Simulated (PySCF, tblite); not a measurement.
**C6H10Ge: geometry, infrared bands and NMR shifts**

Aim: predict the infrared bands and NMR shifts of C6H10Ge (`C#CC/C=[CH]\[GeH2][CH3]`).

The runs use tblite 0.8.0 and PySCF 2.14.0, with density-fitted response routines of our own; the level of theory stands in each step. All values are computed, except where a source is named. Atoms count from 0, in the outputs and in this text.

## 1. The starting structure

17 atoms, charge 0, multiplicity 1; geometry from: force field or distance geometry start.

Bonds of the start (Å): C0–C1 1.20, C1–C2 1.49, C2–C3 1.49, C3–C4 1.33, C4–Ge5 1.93, Ge5–C6 1.97, C0–H7 1.07, C2–H8 1.10, C2–H9 1.10, C3–H10 1.10, C4–H11 1.09, Ge5–H12 1.53, Ge5–H13 1.55, C6–H14 1.11, C6–H15 1.10, C6–H16 1.12.

## 2. Optimising the geometry with GFN2-xTB

Job settings and geometry (Å):

```
{"job": {"kind": "relax", "xc": "GFN2-xTB", "basis": "xTB"}, "charge": 0, "multiplicity": 1}
C     -3.488700    -0.716400     1.254400
C     -2.499000    -0.117200     0.928300
C     -1.245800     0.592100     0.560800
C     -1.043600     0.325600    -0.891900
C      0.037300    -0.286900    -1.363000
Ge     1.477300    -0.877500    -0.215000
C      2.656800     0.674000     0.055900
H     -4.386700    -1.216800     1.544900
H     -1.347100     1.680400     0.680900
H     -0.406700     0.251200     1.184400
H     -1.850000     0.641800    -1.564400
H      0.159300    -0.476800    -2.429100
H      2.329600    -1.900500    -0.969400
H      0.939800    -1.412900     1.131800
H      2.271400     1.575800    -0.473900
H      3.663800     0.426500    -0.306200
H      2.725400     0.849900     1.160300
```

Command:

```console
OMP_NUM_THREADS=1 python probes_run.py task.json out
```

The driver reads the jobs from task.json and runs them one after another.

Output:

```text
step      E/eV     max force
  0    -537.05046    1.169
  1    -537.12458    0.950
  2    -537.14136    3.045
  3    -537.19374    0.973
  4    -537.21418    0.569
  5    -537.23063    0.287
  6    -537.24572    0.313
  7    -537.25323    0.308
  8    -537.26497    0.231
  9    -537.26970    0.142
 10    -537.27317    0.165
 11    -537.27582    0.147
 12    -537.27861    0.137
 13    -537.28067    0.097
 14    -537.28203    0.097
 15    -537.28299    0.093
 16    -537.28411    0.087
 17    -537.28575    0.133
 18    -537.28793    0.165
 19    -537.29003    0.124
 20    -537.29150    0.100
 21    -537.29253    0.088
 22    -537.29354    0.097
 23    -537.29460    0.102
 24    -537.29539    0.074
 25    -537.29588    0.057
 26    -537.29629    0.055
 27    -537.29673    0.065
 28    -537.29710    0.054
 29    -537.29738    0.040
 30    -537.29764    0.043
 31    -537.29798    0.055
 32    -537.29839    0.058
 33    -537.29876    0.047
 34    -537.29905    0.049
 35    -537.29933    0.048
 36    -537.29965    0.054
 37    -537.29995    0.052
 38    -537.30015    0.031
 39    -537.30031    0.036
 40    -537.30050    0.041
 41    -537.30080    0.057
 42    -537.30115    0.059
 43    -537.30143    0.040
 44    -537.30162    0.040
 45    -537.30181    0.037
 46    -537.30206    0.055
 47    -537.30239    0.066
 48    -537.30271    0.062
 49    -537.30298    0.053
 50    -537.30320    0.048
 51    -537.30341    0.046
 52    -537.30363    0.047
 53    -537.30385    0.047
 54    -537.30407    0.046
 55    -537.30432    0.048
 56    -537.30462    0.051
 57    -537.30496    0.052
 58    -537.30525    0.047
 59    -537.30548    0.044
 60    -537.30570    0.049
 61    -537.30599    0.066
 62    -537.30642    0.086
 63    -537.30699    0.092
 64    -537.30762    0.077
 65    -537.30832    0.075
 66    -537.30891    0.127
 67    -537.31007    0.165
 68    -537.31150    0.146
 69    -537.30901    0.399
 70    -537.31295    0.234
 71    -537.31517    0.079
 72    -537.31684    0.069
 73    -537.31734    0.253
 74    -537.31960    0.087
 75    -537.32087    0.073
 76    -537.32393    0.097
 77    -537.32453    0.083
 78    -537.32567    0.050
 79    -537.32686    0.064
 80    -537.32755    0.048
 81    -537.32798    0.049
 82    -537.32851    0.066
 83    -537.32914    0.078
 84    -537.33017    0.087
 85    -537.33090    0.177
 86    -537.33251    0.072
 87    -537.33357    0.075
 88    -537.33466    0.076
 89    -537.33529    0.066
 90    -537.33637    0.079
 91    -537.33759    0.070
 92    -537.33805    0.050
 93    -537.33828    0.074
 94    -537.33851    0.038
 95    -537.33874    0.039
 96    -537.33913    0.031
 97    -537.33944    0.032
 98    -537.33961    0.024
 99    -537.33969    0.023
100    -537.33977    0.031
101    -537.33989    0.031
102    -537.34004    0.035
103    -537.34018    0.031
104    -537.34026    0.020
105    -537.34031    0.014
106    -537.34033    0.048
107    -537.34035    0.023
108    -537.34038    0.017
109    -537.34044    0.014
110    -537.34048    0.018
111    -537.34054    0.018
112    -537.34060    0.019
113    -537.34069    0.019
114    -537.34081    0.020
115    -537.34091    0.020
116    -537.34097    0.015
117    -537.34101    0.015
118    -537.34105    0.013
119    -537.34111    0.016
120    -537.34115    0.017
121    -537.34119    0.014
122    -537.34121    0.012
123    -537.34124    0.012
124    -537.34127    0.012
125    -537.34132    0.016
126    -537.34137    0.016
127    -537.34141    0.013
128    -537.34145    0.018
129    -537.34150    0.023
130    -537.34160    0.026
131    -537.34174    0.027
132    -537.34188    0.025
133    -537.34198    0.022
134    -537.34204    0.020
135    -537.34210    0.022
136    -537.34217    0.021
137    -537.34224    0.021
138    -537.34230    0.025
139    -537.34235    0.022
140    -537.34242    0.024
141    -537.34252    0.030
142    -537.34264    0.032
143    -537.34273    0.025
144    -537.34280    0.022
145    -537.34284    0.015
146    -537.34287    0.014
147    -537.34289    0.013
148    -537.34291    0.007
```

The steps of the relaxation: (not every step is listed)

| step | energy from step 0 (eV) | largest force (eV/Å) |
| --- | --- | --- |
| 0 | 0.0000 | 1.1691 |
| 1 | -0.0741 | 0.9498 |
| 2 | -0.0909 | 3.0452 |
| 3 | -0.1433 | 0.9732 |
| 4 | -0.1637 | 0.5689 |
| 5 | -0.1802 | 0.2871 |
| 6 | -0.1953 | 0.3126 |
| 7 | -0.2028 | 0.3077 |
| 8 | -0.2145 | 0.2309 |
| 21 | -0.2421 | 0.0885 |
| 34 | -0.2486 | 0.0494 |
| 47 | -0.2519 | 0.0662 |
| 60 | -0.2552 | 0.0487 |
| 73 | -0.2669 | 0.2532 |
| 86 | -0.2820 | 0.0716 |
| 99 | -0.2892 | 0.0230 |
| 112 | -0.2901 | 0.0194 |
| 125 | -0.2909 | 0.0155 |
| 138 | -0.2918 | 0.0249 |
| 143 | -0.2923 | 0.0248 |
| 144 | -0.2923 | 0.0216 |
| 145 | -0.2924 | 0.0146 |
| 146 | -0.2924 | 0.0136 |
| 147 | -0.2924 | 0.0135 |
| 148 | -0.2924 | 0.0073 |

Distances of close pairs at the start and the end, largest changes first:

| bond | before (Å) | after (Å) | change (Å) |
| --- | --- | --- | --- |
| Ge5–H13 | 1.546 | 1.507 | -0.039 |
| C1–C2 | 1.486 | 1.450 | -0.037 |
| C6–H16 | 1.120 | 1.087 | -0.033 |
| C6–H14 | 1.115 | 1.087 | -0.028 |
| Ge5–H12 | 1.530 | 1.504 | -0.026 |
| C4–Ge5 | 1.934 | 1.955 | +0.021 |
| C0–H7 | 1.068 | 1.049 | -0.020 |
| C6–H15 | 1.098 | 1.086 | -0.012 |

The end geometry stands in the next job.

## 3. Vibrational analysis with GFN2-xTB

Job settings and geometry (Å):

```
{"job": {"kind": "ir", "xc": "GFN2-xTB", "basis": "xTB"}, "charge": 0, "multiplicity": 1}
C     -3.546647    -0.562851     1.409330
C     -2.522023    -0.066786     1.041424
C     -1.292058     0.527798     0.556929
C     -1.093307     0.226216    -0.897664
C     -0.001271    -0.327361    -1.403804
Ge     1.605184    -0.853231    -0.421624
C      2.661590     0.705397     0.166478
H     -4.438814    -0.997035     1.748894
H     -1.352118     1.613150     0.700095
H     -0.446825     0.142349     1.136936
H     -1.931359     0.491429    -1.534186
H      0.035264    -0.491987    -2.474142
H      2.436472    -1.707541    -1.339214
H      1.273488    -1.720014     0.765875
H      2.917734     1.330440    -0.685112
H      3.583887     0.388503     0.644823
H      2.103805     1.313554     0.873975
```

Output:

```text
mode    cm-1     km/mol
  1      27.3      0.20
  2      46.0      0.23
  3     106.7      0.32
  4     116.2      0.10
  5     151.2      0.10
  6     177.0      1.57
  7     291.7      0.08
  8     317.0      5.88
  9     390.6     23.42
 10     437.4     27.06
 11     488.6     20.65
 12     557.7      6.23
 13     585.8     54.94
 14     638.3     26.25
 15     644.0     53.67
 16     665.3     39.73
 17     673.6     93.65
 18     731.9    106.68
 19     804.8    245.32
 20     823.2     73.42
 21     859.1    160.86
 22     928.6      6.74
 23     937.0      1.00
 24     990.8      2.17
 25    1046.4     12.13
 26    1133.3      1.36
 27    1214.2      0.31
 28    1262.1      2.65
 29    1321.6      2.46
 30    1329.7      3.05
 31    1415.3      2.85
 32    1463.4      0.07
 33    1465.1      0.07
 34    1673.6     50.35
 35    1935.9    320.61
 36    1999.6    536.85
 37    2295.2     19.19
 38    2914.3     28.95
 39    2932.8     31.68
 40    3009.5     27.89
 41    3014.1     36.06
 42    3016.8     25.80
 43    3023.8      8.68
 44    3026.0     97.65
 45    3399.6      3.83
```

The strongest bands and the atoms that carry them (share of the mass-weighted mode):

| cm⁻¹ | km/mol | atoms |
| --- | --- | --- |
| 674 | 93.7 | H12 40 %, C4 26 % |
| 732 | 106.7 | H11 36 %, H10 22 % |
| 805 | 245.3 | H15 37 %, C6 15 %, H14 15 %, H12 11 % |
| 823 | 73.4 | H16 32 %, H14 27 %, C6 16 %, H12 11 % |
| 859 | 160.9 | H13 48 %, H12 46 % |
| 1936 | 320.6 | H13 71 %, H12 28 % |
| 2000 | 536.9 | H12 71 %, H13 28 % |
| 3026 | 97.7 | H11 40 %, H10 31 %, H15 19 % |

## 4. Nuclear shieldings: PBE0/pcSseg-1

Settings changed since step 3:

```diff
@@ -1,2 +1,2 @@
-{"job": {"kind": "ir", "xc": "GFN2-xTB", "basis": "xTB"}, "charge": 0, "multiplicity": 1}
+{"job": {"kind": "nmr", "xc": "PBE0", "basis": "pcSseg-1"}, "charge": 0, "multiplicity": 1}
 C     -3.546647    -0.562851     1.409330
```

Method: GIAO PBE0/pcSseg-1 NMR shielding, non-relativistic, gas phase.

Output:

```text
coarse grid: 63216 points
cycle   1  E = -2310.6626739205  dE =  2.563e-02  |g| = 9.518e-01  |ddm| = 3.896e+00
cycle   2  E = -2310.6429045352  dE =  1.977e-02  |g| = 9.585e-01  |ddm| = 1.179e+00
cycle   3  E = -2310.7551447867  dE = -1.122e-01  |g| = 1.078e-01  |ddm| = 6.369e-01
cycle   4  E = -2310.7559557941  dE = -8.110e-04  |g| = 7.704e-02  |ddm| = 1.247e-01
cycle   5  E = -2310.7573989039  dE = -1.443e-03  |g| = 1.575e-02  |ddm| = 6.222e-02
cycle   6  E = -2310.7574577887  dE = -5.888e-05  |g| = 3.041e-03  |ddm| = 1.460e-02
cycle   7  E = -2310.7574595426  dE = -1.754e-06  |g| = 1.726e-03  |ddm| = 3.896e-03
final grid: 134008 points
cycle   8  E = -2310.7574690127  dE =  1.487e-06  |g| = 3.022e-03  |ddm| = 4.465e-03
cycle   9  E = -2310.7574639752  dE =  5.038e-06  |g| = 5.399e-03  |ddm| = 6.297e-03
cycle  10  E = -2310.7574712998  dE = -7.325e-06  |g| = 2.296e-04  |ddm| = 3.996e-03
cycle  11  E = -2310.7574713111  dE = -1.127e-08  |g| = 5.668e-05  |ddm| = 1.832e-04
cycle  12  E = -2310.7574713119  dE = -8.390e-10  |g| = 8.909e-06  |ddm| = 4.863e-05
converged SCF energy = -2310.7574713119

GIAO shielding tensors (ppm)
atom      isotropic    diamagn.    paramagn.     s11        s22        s33       span
  0 C      109.856     256.281    -146.425     36.984     41.692    250.891    213.906
  1 C      101.581     262.550    -160.969      2.527      5.614    296.603    294.076
  2 C      159.030     245.949     -86.919    146.729    157.706    172.654     25.924
  3 C       33.826     256.186    -222.361    -91.029     46.197    146.309    237.339
  4 C       54.782     258.933    -204.150    -51.664     54.697    161.314    212.978
  5 Ge    1513.211    2755.344   -1242.133   1431.129   1510.112   1598.391    167.261
  6 C      191.523     250.288     -58.765    184.912    191.059    198.599     13.687
  7 H       30.202      33.754      -3.552     25.012     25.132     40.462     15.450
  8 H       28.530      27.574       0.957     23.430     28.502     33.658     10.228
  9 H       28.596      31.075      -2.479     23.356     27.410     35.022     11.666
 10 H       24.928      30.885      -5.957     22.518     24.166     28.100      5.581
 11 H       25.570      31.614      -6.044     23.001     25.430     28.279      5.278
 12 H       27.764      29.119      -1.355     21.114     22.465     39.713     18.599
 13 H       27.324      29.558      -2.234     20.949     22.963     38.059     17.110
 14 H       31.404      29.240       2.164     26.502     28.344     39.365     12.863
 15 H       31.496      27.874       3.622     26.195     27.769     40.525     14.330
 16 H       31.400      31.401      -0.002     25.684     30.064     38.452     12.767
```

It took 68 s on 1 thread of Arm Neoverse N1, shared host; peak memory 0.99 GiB.

Shifts follow as δ = σ(reference) − σ, with reference shieldings (ppm) from runs at the same level and on the same kind of geometry: 1H TMS 31.72, 13C TMS 186.9, 73Ge GeMe4 1331. The references are single molecules in the gas phase. Atoms listed in one row are averaged.

| atoms | environment | σ (ppm) | δ (ppm) |
| --- | --- | --- | --- |
| C3 | alkene CH | 33.8 | 153.1 |
| C4 | alkene CH | 54.8 | 132.1 |
| C1 | alkyne carbon | 101.6 | 85.3 |
| C0 | terminal alkyne carbon | 109.9 | 77.1 |
| C2 | allylic sp3 CH2 | 159.0 | 27.9 |
| C6 | methyl carbon bonded to Ge | 191.5 | -4.6 |
| H10 | hydrogen on an alkene CH | 24.93 | 6.79 |
| H11 | hydrogen on an alkene CH | 25.57 | 6.15 |
| H12, H13 | hydrogen on a germanium bonded to 2 C | 27.54 | 4.17 |
| H8, H9 | hydrogen on an allylic sp3 CH2 | 28.56 | 3.15 |
| H7 | hydrogen on a terminal alkyne carbon | 30.20 | 1.51 |
| H14, H15, H16 | hydrogen on a methyl carbon bonded to Ge | 31.43 | 0.28 |
| Ge5 | germanium bonded to 2 C, 2 H | 1513 | -182 |

The run also stored atomic charges by several schemes (e):

| atoms | Mulliken | IAO | Hirshfeld | ESP fit |
| --- | --- | --- | --- | --- |
| C0 | -0.35 | -0.25 | -0.13 | -0.46 |
| C1 | 0.16 | -0.02 | -0.04 | -0.01 |
| C2 | -0.16 | -0.28 | -0.05 | -0.01 |
| C3 | -0.10 | -0.11 | -0.03 | -0.05 |
| C4 | -0.44 | -0.40 | -0.14 | -0.49 |
| Ge5 | 0.43 | 0.62 | 0.34 | 0.60 |
| C6 | -0.54 | -0.68 | -0.20 | -0.62 |

Mayer bond orders: C0–C1 2.57, C1–C2 1.05, C2–C3 1.04, C3–C4 1.92, C4–Ge5 0.87, Ge5–C6 0.99.

The fields below are evaluated on a grid from the run's orbitals.

Frontier orbitals at PBE0/pcSseg-1, with the share of their density that lies nearest to each atom:

| orbital | energy (eV) | lies on |
| --- | --- | --- |
| HOMO | -7.57 | C3, C4 about 25 % each; C0, C1 about 12 % each |
| LUMO | -0.34 | C3, C4 about 27 % each; H10, H11 about 7 % each |

ELF in a plane through or near 6 of the atoms.

Ten even steps from ' ' (0.00) to '@' (1.00):
```
                                                        
                                                        
                                                        
                      ::@@%%==                          
                      ##@@@@%%                          
                      **@@@@##  ..::                    
                      --%%**++==####::                  
                    ..==++::##++##**..                  
                  ..::==##**%%::==..  ::==--::          
              ==**++==::--::::%%@@====**##++--          
            ..**%%****::    ..**..####**%%**==..        
            ..++::::##--  ..**##::####**%%**==..        
          ..==##**%%@@@@  ..##**==::--****++--          
            ==**==@@@@@@..  ::::..  ..--==--..          
              ....##@@%%                ..              
                  ..--::                                
                                                        
                                                        
                                                        
                                                        
```
The map spans 14.7 Å across and 10.1 Å up, centred on the molecule. Atoms in the plane (x, y in Å): C2 (1.3, -0.5), C3 (0.9, 0.9), C4 (-0.3, 1.4), C6 (-2.6, -0.8), H11 (-0.5, 2.5), H16 (-2.0, -1.6).

On the surface of density 0.002 e/bohr³ the electrostatic potential runs from -0.88 V near C0 to 1.21 V near H7.

## 5. What came out

```
                                                              quantity                                     value
                             strongest single infrared mode (GFN2-xTB)                     2000 cm⁻¹, 537 km/mol
                                          zero-point energy (GFN2-xTB)                             80.5 kcal/mol
                                13C shifts against TMS (PBE0/pcSseg-1)  153.1, 132.1, 85.3, 77.1, 27.9, -4.6 ppm
1H shifts against TMS (PBE0/pcSseg-1, means over atoms taken as alike)    6.79, 6.15, 4.17, 3.15, 1.51, 0.28 ppm
                             73Ge shifts against GeMe4 (PBE0/pcSseg-1)                                  -182 ppm
                                 surface potential, least and greatest                        -0.88 V and 1.21 V
```

**Reading.** Relaxing lowered the energy by 0.292 eV in 148 steps; the close pair that moved most is Ge5–H13, from 1.546 to 1.507 Å. All 45 modes are real, so the xTB geometry is a minimum. The strongest single mode, at 2000 cm⁻¹, moves mainly H12. GFN2-xTB is a fitted tight-binding method: band positions and strengths are rough. Its intensities can rank the bands wrongly. At PBE0/pcSseg-1: Shielding is most anisotropic at C1 (span 294 ppm, paramagnetic term -161 ppm). By nearest atom (PBE0/pcSseg-1), the HOMO sits on C3, C4 about 25 % each; C0, C1 about 12 % each and the LUMO on C3, C4 about 27 % each; H10, H11 about 7 % each. Spin-orbit coupling is left out, which matters for shieldings and couplings at and beside the heavy atoms.
